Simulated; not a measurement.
**Y6Zr26O61 defect cell: relaxing the atoms and nudged elastic band**

The task, for Y6Zr26O61 defect cell: 2 runs in a chain (relaxing the atoms and nudged elastic band).

Computed with an electronic-structure code (DFT PBE, scalar-relativistic, plane waves, PAW, unless a step's input says otherwise).

## Step 1: Starting point

The structure is triclinic, space group P1 (No. 1). The conventional cell has a = 10.280 Å, b = 10.280 Å, c = 10.280 Å, α = 90.00°, β = 90.00°, γ = 90.00°. Y (site symmetry 1) is surrounded by 7 O at 2.17 to 2.40 Å. Around Zr (site symmetry 1) lie 7 O at 2.08 to 2.43 Å. Around Zr (site symmetry 1) lie 7 O at 2.12 to 2.22 Å. Around Zr (site symmetry 1) lie 6 O at 2.08 to 2.22 Å. Around Zr (site symmetry 1) lie 8 O at 2.10 to 2.31 Å. Zr (site symmetry 1) is surrounded by 7 O at 2.07 to 2.24 Å. Zr (site symmetry 1) is surrounded by 7 O at 2.06 to 2.27 Å. Y (site symmetry 1) has 8 O at 2.25 to 2.47 Å as nearest neighbours. Only part of the 93 independent sites is listed.

Structure file:

```xyz
93
Lattice="10.2800 0.0000 0.0000 0.0000 10.2800 0.0000 0.0000 0.0000 10.2800" Properties=species:S:1:pos:R:3 pbc="T T T"
Y     5.1485    0.0687    0.0727
Zr    7.4795    2.7264   10.0877
Zr    7.5622   10.1814    2.6418
Zr    0.1148   10.2676   10.0724
Zr    2.4766    2.6300    0.0260
Zr    5.2616    5.4053    0.2670
Zr    7.8415    8.0493   10.2108
Y     2.4737    0.0259    2.5618
Zr    5.1492    2.6747    2.4597
Zr    7.8900    5.0674    2.5345
Zr    5.0176    0.0729    5.0847
Y     7.6632    2.5453    5.1185
Zr    7.6874    0.1253    7.7198
Zr   10.1595    5.2725   10.2753
Y     2.5589    7.6905   10.2133
Zr    0.1569    2.7644    2.7080
Zr    2.6777    5.1536    2.5558
Zr    5.0055    7.8770    2.5189
Zr   10.2255    0.1318    4.9740
Zr    2.5225    2.4531    5.2262
Zr    5.1058    4.9915    5.1408
Zr    7.9555    7.8247    5.2367
Zr    2.7598    0.1297    7.8275
Zr    4.9025    2.7732    7.8131
Y     7.5266    5.2233    7.6407
Zr    0.1185    7.6420    2.6477
Zr   10.2059    5.0795    5.2950
Zr    2.7798    7.6225    5.0413
Zr   10.1136    2.7268    7.9017
Zr    2.6197    5.2920    7.6293
Y     5.1744    7.7747    7.7799
Zr   10.2400    7.6053    7.7615
O     6.7640    1.3205    1.1598
O     9.0827    3.8363    1.2638
O     8.9590    1.2347    3.6133
O     0.9306    1.3318    1.1476
O     3.9528    3.9808    1.0109
O     6.2711    6.2715    1.9658
O     8.8348    9.6251    1.0467
O     3.7488    1.2891    4.0798
O     9.0242    6.3641    3.9665
O     6.5811    0.8675    6.1420
O     8.9756    3.8990    6.3908
O     8.9724    1.3717    9.3106
O     1.1521    6.2393    1.2456
O     3.8354    9.0428    1.2892
O     1.3548    3.9723    4.1682
O     4.1081    6.4244    3.9277
O     6.4138    8.8898    4.0293
O     1.5181    0.8632    6.2012
O     3.7154    3.9138    6.2397
O     6.5115    6.3329    5.7806
O     9.5432    8.9177    6.2103
O     3.8189    1.3581    9.1444
O     6.0520    4.0234    9.1313
O     9.0421    6.5775    9.1331
O     1.2472    8.9938    4.1398
O     1.3101    6.6468    6.2848
O     3.7032    9.0802    6.3307
O     0.8860    3.7202    9.4783
O     3.9155    6.2336    9.0513
O     6.5932    9.2835    9.1311
O     1.2850    8.9950    6.4250
O     9.1212    3.8778    3.8312
O     1.5129    6.5270    3.6746
O     1.1962    3.8431    6.7609
O     3.9101    3.8206    3.6506
O     6.4966    4.1082    3.8518
O     8.9710    8.9431    3.6651
O     1.2094    1.4533    3.8224
O     6.2320    3.7177    6.5000
O     9.0215    6.4572    6.5432
O     8.7475    3.9336    8.9302
O     1.2325    6.2916    8.8472
O     1.5768    3.7124    1.6522
O     3.8511    8.9805    3.8263
O     6.2146    1.2705    3.6239
O     3.8865    6.4228    6.4480
O     6.9222    8.7178    6.7330
O     9.1627    1.2919    6.5629
O     3.3391    3.7137    8.7198
O     6.4933    6.6476    9.3212
O     9.0704    9.0447    8.8088
O     1.2978    1.3364    8.8080
O     6.5253    3.8807    1.3093
O     8.8705    6.6556    1.4004
O     1.0689    8.9016    1.2616
O     4.0054    1.3658    6.5758
O     3.8863    9.0556    8.9357
O     6.4545    1.5720    8.6693
O     3.7977    6.5134    1.4031
O     6.4526    8.8478    1.4159
O     3.8187    1.4939    1.4543
```

## Step 2: Relaxing the atoms: Y6Zr26O61 defect cell, no spin

Input file input.yaml:

```yaml
crystal:
  lattice:
    - [10.28, 0.0, 0.0]
    - [0.0, 10.28, 0.0]
    - [0.0, 0.0, 10.28]
  atoms:
    - { symbol: "Y", position: [0.500831, 0.006679, 0.007071] }
    - { symbol: Zr, position: [0.727577, 0.265212, 0.981297] }
    - { symbol: Zr, position: [0.735624, 0.990408, 0.256983] }
    - { symbol: Zr, position: [0.011166, 0.998798, 0.979803] }
    - { symbol: Zr, position: [0.240912, 0.25584, 0.002532] }
    - { symbol: Zr, position: [0.511827, 0.525812, 0.025973] }
    - { symbol: Zr, position: [0.762791, 0.783005, 0.99327] }
    - { symbol: "Y", position: [0.240633, 0.002523, 0.249207] }
    - { symbol: Zr, position: [0.500891, 0.260183, 0.23927] }
    - { symbol: Zr, position: [0.76751, 0.492937, 0.246549] }
    - { symbol: Zr, position: [0.488098, 0.007088, 0.494617] }
    - { symbol: "Y", position: [0.745452, 0.247601, 0.497904] }
    - { symbol: Zr, position: [0.747802, 0.012186, 0.750956] }
    - { symbol: Zr, position: [0.98828, 0.512885, 0.999547] }
    - { symbol: "Y", position: [0.248921, 0.7481, 0.993514] }
    - { symbol: Zr, position: [0.015265, 0.268907, 0.263426] }
    - { symbol: Zr, position: [0.260476, 0.501327, 0.248616] }
    - { symbol: Zr, position: [0.486917, 0.766241, 0.245025] }
    - { symbol: Zr, position: [0.9947, 0.012821, 0.483857] }
    - { symbol: Zr, position: [0.245375, 0.238632, 0.508387] }
    - { symbol: Zr, position: [0.496669, 0.485557, 0.500078] }
    - { symbol: Zr, position: [0.773878, 0.761161, 0.509405] }
    - { symbol: Zr, position: [0.268466, 0.012613, 0.761434] }
    - { symbol: Zr, position: [0.476893, 0.269763, 0.760027] }
    - { symbol: "Y", position: [0.732155, 0.508105, 0.743263] }
    - { symbol: Zr, position: [0.011529, 0.743382, 0.257554] }
    - { symbol: Zr, position: [0.992788, 0.494113, 0.515079] }
    - { symbol: Zr, position: [0.270408, 0.741493, 0.490397] }
    - { symbol: Zr, position: [0.98381, 0.265251, 0.768652] }
    - { symbol: Zr, position: [0.254837, 0.514787, 0.742151] }
    - { symbol: "Y", position: [0.50335, 0.756296, 0.756802] }
    - { symbol: Zr, position: [0.996109, 0.739814, 0.755014] }
    - { symbol: O, position: [0.657977, 0.128449, 0.112819] }
    - { symbol: O, position: [0.883527, 0.37318, 0.122937] }
    - { symbol: O, position: [0.871495, 0.120103, 0.351487] }
    - { symbol: O, position: [0.09053, 0.129551, 0.111639] }
    - { symbol: O, position: [0.384518, 0.38724, 0.09834] }
    - { symbol: O, position: [0.610031, 0.610068, 0.191229] }
    - { symbol: O, position: [0.859412, 0.936291, 0.101815] }
    - { symbol: O, position: [0.36467, 0.125398, 0.396863] }
    - { symbol: O, position: [0.877842, 0.619076, 0.385846] }
    - { symbol: O, position: [0.640181, 0.084384, 0.597475] }
    - { symbol: O, position: [0.873114, 0.379278, 0.621674] }
    - { symbol: O, position: [0.872799, 0.133436, 0.905698] }
    - { symbol: O, position: [0.112069, 0.606937, 0.121166] }
    - { symbol: O, position: [0.373089, 0.879645, 0.125407] }
    - { symbol: O, position: [0.13179, 0.386414, 0.405471] }
    - { symbol: O, position: [0.399623, 0.624941, 0.38207] }
    - { symbol: O, position: [0.623907, 0.864763, 0.39196] }
    - { symbol: O, position: [0.147674, 0.083971, 0.603232] }
    - { symbol: O, position: [0.361421, 0.380719, 0.606979] }
    - { symbol: O, position: [0.633412, 0.616039, 0.562312] }
    - { symbol: O, position: [0.928328, 0.867484, 0.604115] }
    - { symbol: O, position: [0.371491, 0.132112, 0.889533] }
    - { symbol: O, position: [0.588715, 0.391386, 0.888257] }
    - { symbol: O, position: [0.879579, 0.639834, 0.88843] }
    - { symbol: O, position: [0.121327, 0.874881, 0.402701] }
    - { symbol: O, position: [0.127445, 0.646576, 0.611363] }
    - { symbol: O, position: [0.360233, 0.883286, 0.615828] }
    - { symbol: O, position: [0.086183, 0.361887, 0.922015] }
    - { symbol: O, position: [0.380889, 0.60638, 0.880473] }
    - { symbol: O, position: [0.641361, 0.903062, 0.888244] }
    - { symbol: O, position: [0.125, 0.875, 0.625] }
    - { symbol: O, position: [0.887274, 0.377214, 0.372682] }
    - { symbol: O, position: [0.147174, 0.634923, 0.357454] }
    - { symbol: O, position: [0.116363, 0.373838, 0.657673] }
    - { symbol: O, position: [0.380361, 0.371655, 0.355117] }
    - { symbol: O, position: [0.631969, 0.39963, 0.37469] }
    - { symbol: O, position: [0.872663, 0.869954, 0.356525] }
    - { symbol: O, position: [0.117647, 0.141373, 0.371824] }
    - { symbol: O, position: [0.606228, 0.361646, 0.632295] }
    - { symbol: O, position: [0.877582, 0.628131, 0.636498] }
    - { symbol: O, position: [0.850923, 0.382646, 0.8687] }
    - { symbol: O, position: [0.119895, 0.612021, 0.860618] }
    - { symbol: O, position: [0.153383, 0.361129, 0.160721] }
    - { symbol: O, position: [0.374618, 0.873594, 0.372205] }
    - { symbol: O, position: [0.604529, 0.123587, 0.352516] }
    - { symbol: O, position: [0.378061, 0.62479, 0.627235] }
    - { symbol: O, position: [0.673367, 0.848036, 0.654961] }
    - { symbol: O, position: [0.891317, 0.125674, 0.638415] }
    - { symbol: O, position: [0.324818, 0.361257, 0.848227] }
    - { symbol: O, position: [0.63164, 0.64665, 0.906732] }
    - { symbol: O, position: [0.882333, 0.879833, 0.85689] }
    - { symbol: O, position: [0.12625, 0.130001, 0.856806] }
    - { symbol: O, position: [0.63476, 0.377503, 0.127361] }
    - { symbol: O, position: [0.862886, 0.647431, 0.136223] }
    - { symbol: O, position: [0.103975, 0.865919, 0.12272] }
    - { symbol: O, position: [0.389628, 0.132858, 0.639668] }
    - { symbol: O, position: [0.378044, 0.880899, 0.869235] }
    - { symbol: O, position: [0.62787, 0.152915, 0.843318] }
    - { symbol: O, position: [0.369427, 0.633597, 0.136489] }
    - { symbol: O, position: [0.627687, 0.860681, 0.137729] }
    - { symbol: O, position: [0.371472, 0.145325, 0.141473] }
scf:
  occupations: { method: gaussian, width: 0.02 }
output:
  forces: true
  stress: false
  eigenvalues: true
hamiltonian:
  xc: pbe
kpoints:
  mp_grid: { grid: [1, 1, 1] }
relax:
  f_tol: 0.03
  adjacent_minimum: "off"
```

Started as:

```console
> dft run input.yaml --threads 8 --pin off --max-ram 16384MiB --backend cpu --events-out ev --progress --plain --runs-dir out
```

Standard output:

```text
Warning: RAYON_NUM_THREADS=8 ignored (pool sized by the plan → 8); use --threads N
Engine: dft, aarch64-unknown-linux-gnu
Pseudopotentials: kind: paw
Pseudopotential: Y, paw, valence charge 11, recommended cutoff 420 eV (normal), Y.paw
Pseudopotential: Zr, paw, valence charge 12, recommended cutoff 420 eV (normal), Zr.paw
Pseudopotential: O, paw, valence charge 6, recommended cutoff 420 eV (normal), O.paw
Functional definition: PBE
  parameter kappa = 0.804
  parameter beta = 0.06672455060314922
  exchange = pbe_x(kappa = kappa, mu = beta*pi^2/3)
  correlation = pbe_c(beta = beta)
Crystal: 93 atoms, lattice volume = 1086.374 Å³
Basis set: ecut = 420 eV, 21247 PW (Γ), exchange–correlation on 144×144×144 points (8 copies of the dense FFT grid, shifted against one another)
Bands: 465, of which v1, the nominal top of the filled ones, is band 372 counted from 1 (371 counted from 0)
Symmetry: 1 space group operations
Space group: P1 (ITA 1), of the structure as read, at distance tolerance 1.0e-4 Å
k-points: 1
Non-local potential: Y, projectors of the file, l = 0: 3, l = 1: 2, l = 2: 2, l = 3: 1
Non-local potential: Zr, projectors of the file, l = 0: 3, l = 1: 2, l = 2: 2, l = 3: 2
Non-local potential: O, projectors of the file, l = 0: 2, l = 1: 2, l = 2: 1
PAW form: soft (Blöchl's): semilocal exchange-correlation on the pseudo side does not see the compensation charge
PAW one-centre angular grid: Y, 590 points (default); XC on 64 Gauss nodes
PAW one-centre angular grid: Zr, 590 points (default); XC on 64 Gauss nodes
PAW one-centre angular grid: O, 110 points (default); XC on 64 Gauss nodes
Initial density: superposition of atomic densities (neutral atoms: chi_scale 0, normalization atom), corrected by the library's trained network
Initial wavefunctions: pseudopotential atomic-orbital guess
Functional: x = pbe(κ = 0.804, μ = 0.2195149727645171), c = pbe(β = 0.06672455060314922)
SCF iter   1: F=—  HF=-166642.874175 eV  |F-HF|=—  |Δ(HF+E_count)|=         —  Δρ=9.40e-3  dr2=2.34e0  ethr=1.77e-3  ⟨swp⟩=5.0  Hψ=1661  notcnv=0  defer=66
preconditioner: auto → Resta (q_TF=auto, 2.561 Å⁻¹)  ε∞=4.1  [insulator: Δε(μ)=0.524 eV  Ē_g=16.560 eV  σ=0.020 eV  W_gap=1.00  n_scr=304 (ndim 8)  ℏωp=29.4 eV  f_vac=0.022  D(μ)=0.00/eV (n_scr^D=0)  ε∞_Penn≈4.1]
SCF iter   2: F=—  HF=-166643.442016 eV  |F-HF|=—  |Δ(HF+E_count)|=   5.68e-1  Δρ=2.96e-2  dr2=1.52e1  ethr=3.15e-4  ⟨swp⟩=3.0  Hψ=725  notcnv=0  defer=89  recentre
SCF iter   3: F=—  HF=-166642.724551 eV  |F-HF|=—  |Δ(HF+E_count)|=   7.17e-1  Δρ=7.94e-3  dr2=1.50e0  ethr=3.15e-4  ⟨swp⟩=3.0  Hψ=570  notcnv=0  defer=89
SCF iter   4: F=—  HF=-166642.600454 eV  |F-HF|=—  |Δ(HF+E_count)|=   1.24e-1  Δρ=4.11e-3  dr2=1.95e-1  ethr=2.01e-4  ⟨swp⟩=2.0  Hψ=541  notcnv=0  defer=88
SCF iter   5: F=—  HF=-166642.580963 eV  |F-HF|=—  |Δ(HF+E_count)|=   1.95e-2  Δρ=7.16e-3  dr2=7.94e-1  ethr=2.62e-5  ⟨swp⟩=3.0  Hψ=643  notcnv=0  defer=89  recentre
SCF iter   6: F=—  HF=-166642.581153 eV  |F-HF|=—  |Δ(HF+E_count)|=   1.90e-4  Δρ=4.62e-3  dr2=3.84e-1  ethr=2.62e-5  ⟨swp⟩=2.0  Hψ=564  notcnv=0  defer=89
SCF iter   7: F=—  HF=-166642.565085 eV  |F-HF|=—  |Δ(HF+E_count)|=   1.61e-2  Δρ=1.42e-3  dr2=2.32e-2  ethr=2.62e-5  ⟨swp⟩=2.0  Hψ=563  notcnv=0  defer=89
SCF iter   8: F=—  HF=-166642.567982 eV  |F-HF|=—  |Δ(HF+E_count)|=   2.90e-3  Δρ=3.55e-3  dr2=2.18e-1  ethr=3.12e-6  ⟨swp⟩=3.0  Hψ=546  notcnv=0  defer=87  recentre
SCF iter   9: F=—  HF=-166642.564459 eV  |F-HF|=—  |Δ(HF+E_count)|=   3.52e-3  Δρ=8.71e-4  dr2=1.00e-2  ethr=3.12e-6  ⟨swp⟩=2.0  Hψ=562  notcnv=0  defer=87
SCF iter  10: F=—  HF=-166642.566300 eV  |F-HF|=—  |Δ(HF+E_count)|=   1.84e-3  Δρ=6.37e-5  dr2=5.74e-5  ethr=1.35e-6  ⟨swp⟩=2.0  Hψ=379  notcnv=0  defer=87
SCF iter  11: F=—  HF=-166642.566300 eV  |F-HF|=—  |Δ(HF+E_count)|=   5.23e-7  Δρ=9.83e-5  dr2=1.72e-4  ethr=3.02e-9  ⟨swp⟩=14.0  Hψ=2049  notcnv=0
SCF iter  12: F=—  HF=-166642.566297 eV  |F-HF|=—  |Δ(HF+E_count)|=   2.56e-6  Δρ=6.14e-5  dr2=6.62e-5  ethr=7.71e-9  ⟨swp⟩=2.0  Hψ=562  notcnv=0
[... 170 lines left out ...]
    - { symbol: O, position: [0.8836170038253145, 0.6140230701315141, 0.37946506344888287] }
    - { symbol: O, position: [0.6497186928270113, 0.0659746674979237, 0.5882530257599035] }
    - { symbol: O, position: [0.8694693297095385, 0.3783395888074526, 0.6293597272777318] }
    - { symbol: O, position: [0.8763044524913338, 0.14296650772233627, 0.9144167205415425] }
    - { symbol: O, position: [0.10760963754513578, 0.6023066946785934, 0.127319811256394] }
    - { symbol: O, position: [0.3706873062680634, 0.8707393221859473, 0.13506673003010908] }
    - { symbol: O, position: [0.13089626818796568, 0.39937765796416014, 0.40043679710313823] }
    - { symbol: O, position: [0.3922841095869863, 0.6291585992465081, 0.3950324198335623] }
    - { symbol: O, position: [0.6139950017917014, 0.8644676854312764, 0.3944609302551233] }
    - { symbol: O, position: [0.14905932312533846, 0.10457899358367057, 0.6033416919924647] }
    - { symbol: O, position: [0.360737861210382, 0.3929697036135936, 0.6028529364327628] }
    - { symbol: O, position: [0.6359761072851173, 0.6082257436343378, 0.5478898917247138] }
    - { symbol: O, position: [0.900943661476349, 0.8797573558072228, 0.5986840827553305] }
    - { symbol: O, position: [0.38314631336497834, 0.1296243191602161, 0.8787390594508824] }
    - { symbol: O, position: [0.5889126647535772, 0.39664215839106715, 0.8807680874680023] }
    - { symbol: O, position: [0.8742758487123686, 0.6419841996403485, 0.875631770244042] }
    - { symbol: O, position: [0.10580900172932665, 0.8855611661479551, 0.3971036122260359] }
    - { symbol: O, position: [0.12230167912090216, 0.6178061005288058, 0.6051008986978804] }
    - { symbol: O, position: [0.39845627512978526, 0.892353248939132, 0.621942341846091] }
    - { symbol: O, position: [0.09017103486832072, 0.3651106590745973, 0.9196205043842495] }
    - { symbol: O, position: [0.3801511808711702, 0.5975762838423263, 0.8894346113474266] }
    - { symbol: O, position: [0.6467528198902043, 0.9090751783812263, 0.8891362876694632] }
    - { symbol: O, position: [0.15658839034806962, 0.8546340110600332, 0.6793953509168901] }
    - { symbol: O, position: [0.8841362953493006, 0.36846428976572326, 0.37684088926381754] }
    - { symbol: O, position: [0.1499478195753914, 0.6554580550765615, 0.3609431200449582] }
    - { symbol: O, position: [0.11572190998775402, 0.3652972060127393, 0.6535107315378356] }
    - { symbol: O, position: [0.38001664691543763, 0.37770570123261826, 0.3464080028833638] }
    - { symbol: O, position: [0.6299380206281692, 0.38589383819035894, 0.36873073169869647] }
    - { symbol: O, position: [0.8579586780296993, 0.8569012843764134, 0.3441797505466381] }
    - { symbol: O, position: [0.1200214536596794, 0.15063966722391992, 0.37397329650064054] }
    - { symbol: O, position: [0.6063747874381372, 0.35957050014564856, 0.6250716467999051] }
    - { symbol: O, position: [0.8769890783934317, 0.6301467205763074, 0.6257494698930963] }
    - { symbol: O, position: [0.8511560886647682, 0.38848414197614534, 0.8723576585600576] }
    - { symbol: O, position: [0.1194377614087138, 0.6308092973788141, 0.8611333072832371] }
    - { symbol: O, position: [0.17217933167106653, 0.35967632473375233, 0.16209518810062093] }
    - { symbol: O, position: [0.3615323112254648, 0.8776503511448138, 0.3816395526759017] }
    - { symbol: O, position: [0.6086554420072685, 0.1228891570416991, 0.3481911212654491] }
    - { symbol: O, position: [0.3686333806533587, 0.6388817537847307, 0.6417410267427215] }
    - { symbol: O, position: [0.6768391349082682, 0.823269248483523, 0.6679479253138156] }
    - { symbol: O, position: [0.893529401208442, 0.12839761316770315, 0.6459494296670469] }
    - { symbol: O, position: [0.3213720937575121, 0.35519412649083787, 0.8402855735739417] }
    - { symbol: O, position: [0.6293505886741415, 0.6505499707192125, 0.9184774765959326] }
    - { symbol: O, position: [0.9125795133613755, 0.88265336878246, 0.8590633427362391] }
    - { symbol: O, position: [0.1300770139401794, 0.10520838928504066, 0.8631921332660173] }
    - { symbol: O, position: [0.6466177707109716, 0.38167572717964887, 0.12160811005411412] }
    - { symbol: O, position: [0.8592219923566519, 0.6505609161544966, 0.1272552537590335] }
    - { symbol: O, position: [0.10084881881890088, 0.8666924429070023, 0.11197947598819238] }
    - { symbol: O, position: [0.391522797041153, 0.14201801030879063, 0.6265771032698632] }
    - { symbol: O, position: [0.35056663463225635, 0.8762994718183057, 0.8757651938368308] }
    - { symbol: O, position: [0.6383242579804593, 0.15753796447803667, 0.8263964380064981] }
    - { symbol: O, position: [0.37246894402936664, 0.6221849558385534, 0.14311137985803912] }
    - { symbol: O, position: [0.6243964750221906, 0.8543127529116606, 0.13967557351389775] }
    - { symbol: O, position: [0.36387683491447287, 0.13433558348752292, 0.13417820811771508] }
```

It took 93 s on 8 threads of Arm Neoverse V1, shared host; peak memory 1.8 GiB.

Step by step:

```
step  E - E(step 1) (eV/cell)  largest force component (eV/Å)
   1                   0.0000                          4.1838
   2                  -4.1031                          3.1795
   3                  -5.8122                          1.2649
   4                  -6.5740                          0.5563
   5                  -6.8192                          0.1982
   6                  -6.8459                          0.1823
   7                  -6.8641                          0.2014
   8                  -6.8773                          0.0297
   9                  -6.8773                          0.0296
```

Step 1 is the start.

(Continued in part 2 of 2.)
